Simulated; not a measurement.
# Ag3F: one candidate structure

Where does Ag3F go from the start given, anti-ReO3 type (Pm-3m, No. 221)?

Program: an electronic-structure code. Level of theory: DFT PBE, scalar-relativistic, plane waves, PAW. These are calculated values, not measurements.

1 further run of the same task is left out (set aside as unsound or not needed).

### Step 1. The starting structure

The structure is cubic, space group Pm-3m (No. 221). Conventional cell: a = 4.222 Å, b = 4.222 Å, c = 4.222 Å, α = 90.00°, β = 90.00°, γ = 90.00°. Around Ag (site symmetry 4/mmm) lie 2 F at 2.11 Å. Around F (site symmetry m-3m) lie 6 Ag at 2.11 Å.

Structure file:

```cif
data_structure
_symmetry_space_group_name_H-M 'Pm-3m'
_symmetry_Int_Tables_number 221
_cell_length_a 4.2217
_cell_length_b 4.2217
_cell_length_c 4.2217
_cell_angle_alpha 90.000
_cell_angle_beta 90.000
_cell_angle_gamma 90.000
_cell_volume 75.24
loop_
_atom_site_label
_atom_site_type_symbol
_atom_site_symmetry_multiplicity
_atom_site_Wyckoff_symbol
_atom_site_fract_x
_atom_site_fract_y
_atom_site_fract_z
_atom_site_occupancy
Ag1 Ag 3 d 0.50000 0.00000 0.00000 1
F1 F 1 a 0.00000 0.00000 0.00000 1
```

### Step 2. A first look at the start

input.yaml reads:

```yaml
crystal:
  lattice:
    - [4.2217249685, 0.0, 0.0]
    - [0.0, 4.2217249685, 0.0]
    - [0.0, 0.0, 4.2217249685]
  atoms:
    - { symbol: Ag, position: [0.5, 0.0, 0.0] }
    - { symbol: Ag, position: [0.0, 0.5, 0.0] }
    - { symbol: Ag, position: [0.0, 0.0, 0.5] }
    - { symbol: F, position: [0.0, 0.0, 0.0] }
basis:
  ecutwfc: 420
kpoints:
  mp_grid: { grid: [4, 4, 4] }
hamiltonian:
  xc: pbe
scf:
  occupations: { method: gaussian, width: 0.1 }
  lower_state_search: "off"
output:
  forces: true
  stress: true
  eigenvalues: true
```

Command:

```
> dft run input.yaml --threads 1 --pin off --max-ram 2560MiB --backend cpu --events-out ev --progress --plain --runs-dir out
```

Output (excerpt; [...] marks lines left out):

```text
Warning: RAYON_NUM_THREADS=1 ignored (pool sized by the plan → 1); use --threads N
[...]
Pseudopotentials: kind: paw
Pseudopotential: Ag, paw, valence charge 19, recommended cutoff 420 eV (normal), Ag.paw
Pseudopotential: F, paw, valence charge 7, recommended cutoff 420 eV (normal), F.paw
Functional definition: PBE
[...]
Crystal: 4 atoms, lattice volume = 75.244 Å³
Basis set: ecut = 420 eV, 1419 PW (Γ), exchange–correlation on 60×60×60 points (8 copies of the dense FFT grid, shifted against one another)
Bands: 39, of which v1, the nominal top of the filled ones, is band 32 counted from 1 (31 counted from 0)
Symmetry: 48 space group operations
Space group: Pm-3m (ITA 221), of the structure as read, at distance tolerance 4.2e-5 Å
[...]
SCF converged after 8 iterations
Free energy (F): -23575.218689 eV
[...]
E sigma→0 (E₀):  -23575.211228 eV
Entropy (-TS):   -0.014922 eV (-3.730 meV/atom)
Fermi energy:    12.259067 eV
[...]
--- Forces (eV/Å), atoms counted from 1 ---
  atom   1  Ag     0.00000000    -0.00000000    -0.00000000
  atom   2  Ag     0.00000000    -0.00000000     0.00000000
  atom   3  Ag     0.00000000    -0.00000000    -0.00000000
  atom   4  F     -0.00000000     0.00000000    -0.00000000
[...]
--- Stress (GPa, compression-positive) ---
       23.498630       0.000000       0.000000
        0.000000      23.498630       0.000000
        0.000000       0.000000      23.498630
  P = ⅓ Tr σ = 23.4986 GPa (234.986 kbar)
--- Band table (eV; the first three rows and the last of 10) ---
[...]
```

Wall time 1.8 s (1 thread of Arm Neoverse V2, shared host); peak memory 0.3 GiB.

The probe gives pressure 23.5 GPa, largest force 0.00 eV/Å, gap on this mesh none (metal). Stress or forces are large, so a loose relaxation on a coarse mesh comes first.

### Step 3. A loose first relaxation

Edit input.yaml of step 2 so:

```diff
@@ -23 +23,6 @@
   eigenvalues: true
+relax:
+  adjacent_minimum: "off"
+  f_tol: 0.04
+  max_steps: 70
+  cell: { stress_tol: 0.4 }
```

Command:

```
> dft run input.yaml --threads 1 --pin off --max-ram 2560MiB --backend cpu --events-out ev --progress --plain --runs-dir out
```

Output:

```text
Warning: RAYON_NUM_THREADS=1 ignored (pool sized by the plan → 1); use --threads N
Engine: dft, aarch64-unknown-linux-gnu
[... 4 set-up lines as earlier in the session ...]
  parameter kappa = 0.804
  parameter beta = 0.06672455060314922
  exchange = pbe_x(kappa = kappa, mu = beta*pi^2/3)
  correlation = pbe_c(beta = beta)
Crystal: 4 atoms, lattice volume = 75.244 Å³
Basis set: ecut = 420 eV, 1419 PW (Γ), exchange–correlation on 60×60×60 points (8 copies of the dense FFT grid, shifted against one another)
Bands: 39, of which v1, the nominal top of the filled ones, is band 32 counted from 1 (31 counted from 0)
[... 2 set-up lines as earlier in the session ...]
k-points: 10 of 64
Non-local potential: Ag, projectors of the file, l = 0: 3, l = 1: 2, l = 2: 2, l = 3: 1
Non-local potential: F, projectors of the file, l = 0: 2, l = 1: 2, l = 2: 1
PAW form: soft (Blöchl's): semilocal exchange-correlation on the pseudo side does not see the compensation charge
PAW one-centre angular grid: Ag, 590 points (default); XC on 64 Gauss nodes
PAW one-centre angular grid: F, 110 points (default); XC on 64 Gauss nodes
Initial density: superposition of atomic densities (neutral atoms: chi_scale 0, normalization atom), corrected by the library's trained network
Initial wavefunctions: pseudopotential atomic-orbital guess
Functional: x = pbe(κ = 0.804, μ = 0.2195149727645171), c = pbe(β = 0.06672455060314922)
SCF iter   1: F=—  HF=-23575.228856 eV  |F-HF|=—  |Δ(HF+E_count)|=         —  Δρ=5.61e-3  dr2=4.15e-2  ethr=1.77e-3  ⟨swp⟩=5.9  Hψ=1344  notcnv=0  defer=4
preconditioner: auto → LDOS  [insulator: Δε(μ)=0.133 eV  Ē_g=11.376 eV  σ=0.100 eV  W_gap=0.51  n_scr=26 (ndim 8)  ℏωp=27.1 eV  f_vac=0.117  D(μ)=2.73/eV (n_scr^D=18)  ε∞_Penn≈6.7  β→1.0]
SCF iter   2: F=—  HF=-23575.219441 eV  |F-HF|=—  |Δ(HF+E_count)|=   9.42e-3  Δρ=3.65e-3  dr2=8.64e-3  ethr=6.48e-5  ⟨swp⟩=2.0  Hψ=669  notcnv=0  defer=17
SCF iter   3: F=—  HF=-23575.221026 eV  |F-HF|=—  |Δ(HF+E_count)|=   1.59e-3  Δρ=3.14e-3  dr2=6.79e-3  ethr=1.35e-5  ⟨swp⟩=2.2  Hψ=662  notcnv=0  defer=17
SCF iter   4: F=—  HF=-23575.219816 eV  |F-HF|=—  |Δ(HF+E_count)|=   1.21e-3  Δρ=1.32e-3  dr2=1.48e-3  ethr=1.06e-5  ⟨swp⟩=2.1  Hψ=548  notcnv=0  defer=17
SCF iter   5: F=—  HF=-23575.219767 eV  |F-HF|=—  |Δ(HF+E_count)|=   4.86e-5  Δρ=6.71e-4  dr2=2.86e-4  ethr=2.32e-6  ⟨swp⟩=2.0  Hψ=458  notcnv=0  defer=17
SCF iter   6: F=—  HF=-23575.219692 eV  |F-HF|=—  |Δ(HF+E_count)|=   7.52e-5  Δρ=8.60e-5  dr2=7.03e-6  ethr=4.47e-7  ⟨swp⟩=2.0  Hψ=564  notcnv=0  defer=17
SCF iter   7: F=—  HF=-23575.218688 eV  |F-HF|=—  |Δ(HF+E_count)|=   1.00e-3  Δρ=4.37e-5  dr2=7.63e-7  ethr=1.10e-8  ⟨swp⟩=2.1  Hψ=658  notcnv=0  defer=17
SCF iter   8: F=-23575.218689 eV  HF=-23575.218689 eV  |F-HF|=1.37e-7  |Δ(HF+E_count)|=   1.47e-6  Δρ=8.09e-6  dr2=5.02e-8  ethr=1.56e-10  ⟨swp⟩=7.3  Hψ=1725  notcnv=0
SCF 1 converged in 8 iterations: F = -23575.218689 eV  dr2 = 5.02e-8
relax step   1: F+E_penalty+E_count = -23575.21868924 eV  Δ(F+E_penalty+E_count) = +0.000e0 eV  max|allowed force component| = 2.669e-29 eV/Å  Δτ_max = 0.0000 Å  P = +23.499 GPa  Ω = 75.244 Å³  (8 SCF iters, dr2 threshold 1.00e-7 eV, accepted)
Crystal: 4 atoms, lattice volume = 86.793 Å³
Basis set: ecut = 420 eV, 1743 PW (Γ), exchange–correlation on 60×60×60 points (8 copies of the dense FFT grid, shifted against one another)
Initial density: handed on by an earlier stage of this run
Initial wavefunctions: those handed on with the density
iter 1 solved again at ethr=4.92e-4 eV; its pass at ethr=3.10e-3 eV (dr2=3.15e-1 eV) is discarded
SCF iter   1: F=—  HF=-23576.398273 eV  |F-HF|=—  |Δ(HF+E_count)|=         —  Δρ=1.32e-2  dr2=3.19e-1  ethr=4.92e-4  ⟨swp⟩=1.2  Hψ=1745  notcnv=0
preconditioner: auto → LDOS  [insulator: Δε(μ)=0.189 eV  Ē_g=10.581 eV  σ=0.100 eV  W_gap=0.57  n_scr=26 (ndim 8)  ℏωp=25.2 eV  f_vac=0.150  D(μ)=2.15/eV (n_scr^D=18)  ε∞_Penn≈6.7  β→1.0]
SCF iter   2: F=—  HF=-23576.317914 eV  |F-HF|=—  |Δ(HF+E_count)|=   8.04e-2  Δρ=1.23e-2  dr2=1.12e-1  ethr=4.92e-4  ⟨swp⟩=2.2  Hψ=539  notcnv=0
SCF iter   3: F=—  HF=-23576.305641 eV  |F-HF|=—  |Δ(HF+E_count)|=   1.23e-2  Δρ=6.55e-3  dr2=4.16e-2  ethr=1.75e-4  ⟨swp⟩=2.2  Hψ=671  notcnv=0  defer=16
SCF iter   4: F=—  HF=-23576.298205 eV  |F-HF|=—  |Δ(HF+E_count)|=   7.44e-3  Δρ=3.97e-3  dr2=1.13e-2  ethr=6.49e-5  ⟨swp⟩=2.0  Hψ=630  notcnv=0  defer=17
SCF iter   5: F=—  HF=-23576.294605 eV  |F-HF|=—  |Δ(HF+E_count)|=   3.60e-3  Δρ=2.97e-4  dr2=6.74e-5  ethr=1.76e-5  ⟨swp⟩=2.5  Hψ=608  notcnv=0  defer=17
SCF iter   6: F=—  HF=-23576.293958 eV  |F-HF|=—  |Δ(HF+E_count)|=   6.47e-4  Δρ=6.71e-5  dr2=7.72e-6  ethr=1.05e-7  ⟨swp⟩=2.1  Hψ=588  notcnv=0  defer=16
SCF iter   7: F=—  HF=-23576.293978 eV  |F-HF|=—  |Δ(HF+E_count)|=   2.01e-5  Δρ=2.77e-5  dr2=6.42e-7  ethr=1.21e-8  ⟨swp⟩=2.2  Hψ=547  notcnv=0  defer=16
SCF iter   8: F=-23576.293979 eV  HF=-23576.293979 eV  |F-HF|=2.52e-8  |Δ(HF+E_count)|=   1.14e-6  Δρ=4.96e-6  dr2=2.01e-8  ethr=6.25e-10  ⟨swp⟩=8.2  Hψ=1651  notcnv=0
SCF 2 converged in 8 iterations: F = -23576.293979 eV  dr2 = 2.01e-8
relax step   2: F+E_penalty+E_count = -23576.29397947 eV  Δ(F+E_penalty+E_count) = -1.075e0 eV  max|allowed force component| = 9.138e-30 eV/Å  Δτ_max = 0.0000 Å  P = +8.423 GPa  Ω = 86.793 Å³  energy of the carried Pulay correction = -1.339e-2 eV  (8 SCF iters, dr2 threshold 4.00e-7 eV, accepted)
Crystal: 4 atoms, lattice volume = 94.912 Å³
Basis set: ecut = 420 eV, 1863 PW (Γ), exchange–correlation on 60×60×60 points (8 copies of the dense FFT grid, shifted against one another)
iter 1 solved again at ethr=2.21e-4 eV; its pass at ethr=3.10e-3 eV (dr2=1.42e-1 eV) is discarded
SCF iter   1: F=—  HF=-23576.589497 eV  |F-HF|=—  |Δ(HF+E_count)|=         —  Δρ=9.07e-3  dr2=1.43e-1  ethr=2.21e-4  ⟨swp⟩=1.2  Hψ=1731  notcnv=0
preconditioner: auto → LDOS  [insulator: Δε(μ)=0.130 eV  Ē_g=10.000 eV  σ=0.100 eV  W_gap=0.52  n_scr=26 (ndim 8)  ℏωp=24.1 eV  f_vac=0.187  D(μ)=2.25/eV (n_scr^D=18)  ε∞_Penn≈6.8  β→1.0]
SCF iter   2: F=—  HF=-23576.557281 eV  |F-HF|=—  |Δ(HF+E_count)|=   3.22e-2  Δρ=7.64e-3  dr2=5.10e-2  ethr=2.21e-4  ⟨swp⟩=1.9  Hψ=451  notcnv=0
SCF iter   3: F=—  HF=-23576.551185 eV  |F-HF|=—  |Δ(HF+E_count)|=   6.10e-3  Δρ=4.21e-3  dr2=1.81e-2  ethr=7.97e-5  ⟨swp⟩=2.2  Hψ=679  notcnv=0  defer=6
SCF iter   4: F=—  HF=-23576.547235 eV  |F-HF|=—  |Δ(HF+E_count)|=   3.95e-3  Δρ=1.93e-3  dr2=2.93e-3  ethr=2.82e-5  ⟨swp⟩=2.7  Hψ=678  notcnv=0  defer=6
SCF iter   5: F=—  HF=-23576.546411 eV  |F-HF|=—  |Δ(HF+E_count)|=   8.25e-4  Δρ=2.35e-4  dr2=6.46e-5  ethr=4.57e-6  ⟨swp⟩=2.0  Hψ=529  notcnv=0  defer=6
SCF iter   6: F=—  HF=-23576.545749 eV  |F-HF|=—  |Δ(HF+E_count)|=   6.61e-4  Δρ=5.69e-5  dr2=7.21e-6  ethr=1.01e-7  ⟨swp⟩=2.0  Hψ=571  notcnv=0  defer=6
SCF iter   7: F=-23576.545763 eV  HF=-23576.545763 eV  |F-HF|=1.79e-7  |Δ(HF+E_count)|=   1.35e-5  Δρ=2.07e-5  dr2=2.48e-7  ethr=6.25e-10  ⟨swp⟩=6.8  Hψ=1893  notcnv=0
SCF 3 converged in 7 iterations: F = -23576.545763 eV  dr2 = 2.48e-7
relax step   3: F+E_penalty+E_count = -23576.54576315 eV  Δ(F+E_penalty+E_count) = -2.518e-1 eV  max|allowed force component| = 3.984e-29 eV/Å  Δτ_max = 0.0000 Å  P = +2.220 GPa  Ω = 94.912 Å³  energy of the carried Pulay correction = -2.173e-2 eV  (7 SCF iters, dr2 threshold 4.00e-7 eV, accepted)
[... 12 lines left out ...]
relax step   4: F+E_penalty+E_count = -23576.56732415 eV  Δ(F+E_penalty+E_count) = -2.156e-2 eV  max|allowed force component| = 7.363e-30 eV/Å  Δτ_max = 0.0000 Å  P = +0.226 GPa  Ω = 98.196 Å³  energy of the carried Pulay correction = -2.488e-2 eV  (7 SCF iters, dr2 threshold 4.00e-7 eV, accepted)
[... 13 lines left out ...]
relax step   5: F+E_penalty+E_count = -23576.68022063 eV  Δ(F+E_penalty+E_count) = -1.129e-1 eV  max|allowed force component| = 6.262e-30 eV/Å  Δτ_max = 0.0000 Å  P = +1.941 GPa  Ω = 98.196 Å³  stress off target by 1.94e0 GPa  SCF on the basis re-selected at this cell (its energy is not comparable with the rows above)  (8 SCF iters)
[... 12 lines left out ...]
relax step   6: F+E_penalty+E_count = -23576.70354552 eV  Δ(F+E_penalty+E_count) = -2.332e-2 eV  max|allowed force component| = 2.061e-29 eV/Å  Δτ_max = 0.0000 Å  P = +0.593 GPa  Ω = 101.725 Å³  energy of the carried Pulay correction = -4.064e-3 eV  (7 SCF iters, dr2 threshold 4.00e-7 eV, accepted)
[... 11 lines left out ...]
relax step   7: F+E_penalty+E_count = -23576.70437539 eV  Δ(F+E_penalty+E_count) = -8.299e-4 eV  max|allowed force component| = 1.269e-29 eV/Å  Δτ_max = 0.0000 Å  P = +0.017 GPa  Ω = 103.496 Å³  energy of the carried Pulay correction = -6.547e-3 eV  (6 SCF iters, dr2 threshold 4.00e-7 eV, accepted)
iter 1 solved again at ethr=6.73e-8 eV; its pass at ethr=3.10e-3 eV (dr2=4.31e-5 eV) is discarded
SCF iter   1: F=—  HF=-23576.709812 eV  |F-HF|=—  |Δ(HF+E_count)|=         —  Δρ=2.95e-4  dr2=1.42e-5  ethr=6.73e-8  ⟨swp⟩=3.0  Hψ=2370  notcnv=0
preconditioner: auto → LDOS  [metal: Δε(μ)=0.039 eV  Ē_g=9.437 eV  σ=0.100 eV  W_gap=0.21  n_scr=26 (ndim 8)  ℏωp=23.1 eV  f_vac=0.217  D(μ)=2.60/eV (n_scr^D=18)  β→1.0]
SCF iter   2: F=—  HF=-23576.710610 eV  |F-HF|=—  |Δ(HF+E_count)|=   7.98e-4  Δρ=9.51e-5  dr2=4.70e-6  ethr=2.22e-8  ⟨swp⟩=2.2  Hψ=630  notcnv=0
SCF iter   3: F=—  HF=-23576.710612 eV  |F-HF|=—  |Δ(HF+E_count)|=   2.42e-6  Δρ=3.71e-5  dr2=1.03e-6  ethr=7.34e-9  ⟨swp⟩=2.0  Hψ=674  notcnv=0
SCF iter   4: F=—  HF=-23576.710612 eV  |F-HF|=—  |Δ(HF+E_count)|=   1.57e-7  Δρ=1.14e-5  dr2=1.23e-7  ethr=1.62e-9  ⟨swp⟩=2.3  Hψ=652  notcnv=0
SCF iter   5: F=—  HF=-23576.710612 eV  |F-HF|=—  |Δ(HF+E_count)|=   3.58e-8  Δρ=5.38e-6  dr2=2.75e-8  ethr=1.92e-10  ⟨swp⟩=2.1  Hψ=540  notcnv=0
SCF iter   6: F=-23576.710612 eV  HF=-23576.710612 eV  |F-HF|=3.35e-10  |Δ(HF+E_count)|=   8.21e-9  Δρ=8.98e-7  dr2=9.26e-10  ethr=4.00e-12  ⟨swp⟩=2.9  Hψ=1432  notcnv=0
SCF 8 converged in 6 iterations: F = -23576.710612 eV  dr2 = 9.26e-10
relax step   8: F+E_penalty+E_count = -23576.71061184 eV  Δ(F+E_penalty+E_count) = -6.236e-3 eV  max|allowed force component| = 2.046e-29 eV/Å  Δτ_max = 0.0000 Å  P = +0.021 GPa  Ω = 103.496 Å³  stress off target by 2.08e-2 GPa  SCF on the basis re-selected at this cell (its energy is not comparable with the rows above)  (6 SCF iters)
basis re-selected at this cell: Δ(F+E_penalty+E_count) = -6.236e-3 eV, ΔP = +0.004 GPa vs the last step (what re-selecting the basis moved, of the pressure what is left beyond the Pulay correction that the steps carried, after the strain that the cell walked since its last selection, with what the two solves' SCF thresholds leave and, on support functions, any second-order correction that the steps lacked; it is no measure of the basis error at this ecutwfc). This SCF's stress stands 2.08e-2 GPa from its target on what of the cell is left free (relax.cell.stress_tol is 4.00e-1 GPa) and its largest allowed force component is 2.05e-29 eV/Å (relax.f_tol is 4.00e-2 eV/Å): within both
SCF converged after 6 iterations
Free energy (F): -23576.710612 eV
Harris-Foulkes:  -23576.710612 eV  (|F-HF|=3.35e-10)
Internal energy: -23576.697597 eV  (E = F + TS)
E sigma→0 (E₀):  -23576.704104 eV
Entropy (-TS):   -0.013015 eV (-3.254 meV/atom)
Fermi energy:    7.495715 eV
--- Per-component energies (eV) ---
  E_band       = -1256.292293
  E_kinetic    = 1788.138975
  E_local      = -11078.402939  (includes V_loc(G=0)·N_el)
  E_nonlocal   = 321.185735
  E_hartree    = 4911.380508
  E_xc         = -627.824299
  E_vxc        = -797.688189  (∫ρ·V_xc dr)
  E_paw        = -11913.637079  (= ΣΔE_a)
  E_vpaw       = -1312.289575  (= ΣTr[D̂ρ^β])
  E_aug_tail   = 0.003021  (compensation charges beyond the density's cutoff)
  E_ewald      = -6977.541519
  E_smearing   = -0.013015  (= −TS)
  E_closure    = -0.000000  (closes the sum)
  Σ components = -23576.710612   (vs F -23576.710612, Δ=0.00e0)
--- Forces (eV/Å), atoms counted from 1 ---
  atom   1  Ag    -0.00000000    -0.00000000     0.00000000
  atom   2  Ag    -0.00000000     0.00000000    -0.00000000
  atom   3  Ag     0.00000000     0.00000000    -0.00000000
  atom   4  F      0.00000000    -0.00000000     0.00000000
  max |Σ_I F_I| component: 2.75e-29 eV/Å
--- Stress (GPa, compression-positive) ---
        0.020795      -0.000000      -0.000000
       -0.000000       0.020795       0.000000
       -0.000000       0.000000       0.020795
  P = ⅓ Tr σ = 0.0208 GPa (0.208 kbar)
--- Band table (eV; the first three rows and the last of 10) ---
  k-point 0: bands = ["-83.8144", "-83.8125", "-83.8125", "-47.3413", "-47.3413", "-47.3413", "-47.3364", "-47.3364", "-47.3364", "-47.3024", "-47.3024", "-47.3024", "-17.1193", "1.1508", "1.1508", "1.1508", "3.0194", "3.0194", "3.0194", "3.2682", "3.2682", "3.2710", "3.9149", "3.9149", "3.9149", "4.0913", "4.0913", "4.3464", "4.3499", "4.4795", "4.4795", "4.4795", "10.9716", "10.9716", "11.1921", "11.1921", "11.1921", "15.3890", "16.2530"]
  k-point 1: bands = ["-83.8141", "-83.8127", "-83.8125", "-47.3403", "-47.3403", "-47.3400", "-47.3367", "-47.3367", "-47.3364", "-47.3039", "-47.3031", "-47.3031", "-17.1034", "0.6019", "1.0549", "1.0549", "3.0575", "3.2365", "3.2365", "3.2757", "3.4179", "3.5467", "3.8726", "3.9103", "3.9103", "4.0931", "4.1784", "4.2365", "4.3292", "4.3292", "4.4797", "5.0005", "8.5777", "11.1899", "11.7246", "11.7246", "13.3965", "14.6213", "15.1316"]
  k-point 2: bands = ["-83.8137", "-83.8131", "-83.8125", "-47.3389", "-47.3389", "-47.3387", "-47.3375", "-47.3375", "-47.3364", "-47.3054", "-47.3037", "-47.3037", "-17.0873", "0.1886", "0.9707", "0.9707", "3.1000", "3.2828", "3.4938", "3.4938", "3.6450", "3.8259", "3.9026", "3.9663", "3.9663", "4.0256", "4.0680", "4.0680", "4.1191", "4.1879", "4.4798", "5.6920", "7.2849", "11.5657", "13.0152", "13.0152", "13.3467", "13.3467", "13.4020"]
  k-point 9: bands = ["-83.8131", "-83.8131", "-83.8131", "-47.3455", "-47.3455", "-47.3455", "-47.3296", "-47.3296", "-47.3296", "-47.3232", "-47.2965", "-47.2965", "-17.0235", "-0.0441", "-0.0441", "-0.0441", "3.2111", "3.4947", "3.4947", "3.4947", "3.6092", "3.6092", "3.6092", "4.0419", "4.0419", "4.3723", "4.3723", "4.3723", "5.1503", "5.1503", "5.1503", "8.9334", "8.9334", "8.9334", "10.0575", "10.0575", "10.0575", "11.2524", "12.8891"]
--- Relaxed structure (6 steps of the walk, 6 accepted, 2 SCFs on fresh bases) ---
  F+E_penalty+E_count = -23576.71061184 eV   max|allowed force component| = 2.046e-29 eV/Å   (the final SCF, on the basis selected at the relaxed cell)
  cell:  # Å, volume = 103.4965 Å³
    - [4.695067907387781, 1.2899718273343672e-33, -2.760499586955038e-33]
    - [-2.507721281754213e-34, 4.695067907387781, 5.1358131850326295e-34]
    - [-3.274080905458301e-33, 5.1358131850326295e-34, 4.695067907387781]
  atoms:
    - { symbol: Ag, position: [0.5, 1.4850098599551592e-36, -1.1880078880177708e-37] }
    - { symbol: Ag, position: [-4.158027609500092e-37, 0.5, -1.1880078878791078e-37] }
    - { symbol: Ag, position: [-5.346035497076803e-37, -2.791818536845161e-36, 0.5] }
    - { symbol: F, position: [1.247408282410896e-36, 7.722051272908177e-37, 1.188007888069238e-37] }
```

Wall time 15 s (1 thread of Arm Neoverse V2, shared host); peak memory 0.35 GiB.

Step by step:

| step | energy from step 1 (eV/cell) | largest force component (eV/Å) | pressure (GPa) | volume (Å³) |
| --- | --- | --- | --- | --- |
| 1 | 0.0000 | 0.0000 | 23.50 | 75.24 |
| 2 | -1.0753 | 0.0000 | 8.42 | 86.79 |
| 3 | -1.3271 | 0.0000 | 2.22 | 94.91 |
| 4 | -1.3486 | 0.0000 | 0.23 | 98.20 |
| 5 | -1.4615 | 0.0000 | 1.94 | 98.20 |
| 6 | -1.4849 | 0.0000 | 0.59 | 101.73 |
| 7 | -1.4857 | 0.0000 | 0.02 | 103.50 |
| 8 | -1.4919 | 0.0000 | 0.02 | 103.50 |

Step 1 is the start. Steps 5, 8 each repeat the geometry before them on a plane-wave basis chosen anew, so the energy can jump there without any move.

|  | before | after | change |
| --- | --- | --- | --- |
| a (Å) | 4.222 | 4.695 | +11.2 % |
| b (Å) | 4.222 | 4.695 | +11.2 % |
| c (Å) | 4.222 | 4.695 | +11.2 % |
| volume (Å³/atom) | 18.81 | 25.87 | +37.5 % |
| shortest distance (Å) | 2.111 | 2.348 | +11.2 % |
| space group (0.01 Å) | Pm-3m | Pm-3m | same |

The run keeps the 48 symmetry operations of the start, so it could not have lowered the symmetry.

### Step 4. Relaxing cell and atoms

input.yaml reads:

```yaml
crystal:
  lattice:
    - [4.6950679074, 0.0, 0.0]
    - [0.0, 4.6950679074, 0.0]
    - [0.0, 0.0, 4.6950679074]
  atoms:
    - { symbol: Ag, position: [0.5, 0.0, 0.0] }
    - { symbol: Ag, position: [0.0, 0.5, 0.0] }
    - { symbol: Ag, position: [0.0, 0.0, 0.5] }
    - { symbol: F, position: [0.0, 0.0, 0.0] }
basis:
  ecutwfc: 420
kpoints:
  mp_grid: { grid: [10, 10, 10] }
hamiltonian:
  xc: pbe
scf:
  occupations: { method: gaussian, width: 0.1 }
output:
  forces: true
  stress: true
  eigenvalues: true
relax:
  adjacent_minimum: "off"
  f_tol: 0.01
  max_steps: 80
  cell: { stress_tol: 0.05 }
```

Command:

```
> dft run input.yaml --threads 1 --pin off --max-ram 2560MiB --backend cpu --events-out ev --progress --plain --runs-dir out
```

Output (excerpt; [...] marks lines left out):

```text
Warning: RAYON_NUM_THREADS=1 ignored (pool sized by the plan → 1); use --threads N
[...]
[... 4 set-up lines as earlier in the session ...]
[...]
Crystal: 4 atoms, lattice volume = 103.496 Å³
[...]
--- Relaxed structure (1 steps of the walk, 1 accepted, 1 SCFs on fresh bases) ---
  F+E_penalty+E_count = -23576.71726887 eV   max|allowed force component| = 3.188e-29 eV/Å   (the final SCF, on the basis selected at the relaxed cell)
  cell:  # Å, volume = 103.4965 Å³
    - [4.6950679074, 0.0, 0.0]
    - [0.0, 4.6950679074, 0.0]
    - [0.0, 0.0, 4.6950679074]
  atoms:
    - { symbol: Ag, position: [0.5, 0.0, 0.0] }
    - { symbol: Ag, position: [0.0, 0.5, 0.0] }
    - { symbol: Ag, position: [0.0, 0.0, 0.5] }
    - { symbol: F, position: [0.0, 0.0, 0.0] }
```

It took 21 s on 1 thread of Arm Neoverse V2, shared host; peak memory 0.44 GiB.

Relaxation path:

```
step  E - E(step 1) (eV/cell)  largest force component (eV/Å)  pressure (GPa)  volume (Å³)
   1                   0.0000                          0.0000            0.02       103.50
   2                   0.0000                          0.0000            0.02       103.50
```

Step 1 is the start. Step 2 repeats the geometry before it on a plane-wave basis chosen anew for that cell, so its energy need not be comparable with the rows above.

|  | before | after | change |
| --- | --- | --- | --- |
| a (Å) | 4.695 | 4.695 | 0.0 % |
| b (Å) | 4.695 | 4.695 | 0.0 % |
| c (Å) | 4.695 | 4.695 | 0.0 % |
| volume (Å³/atom) | 25.87 | 25.87 | 0.0 % |
| shortest distance (Å) | 2.348 | 2.348 | 0.0 % |
| space group (0.01 Å) | Pm-3m | Pm-3m | same |

Forces and stress were held to the start's 48 operations: a distortion of lower symmetry was not tested.

(Continued in part 2 of 2.)
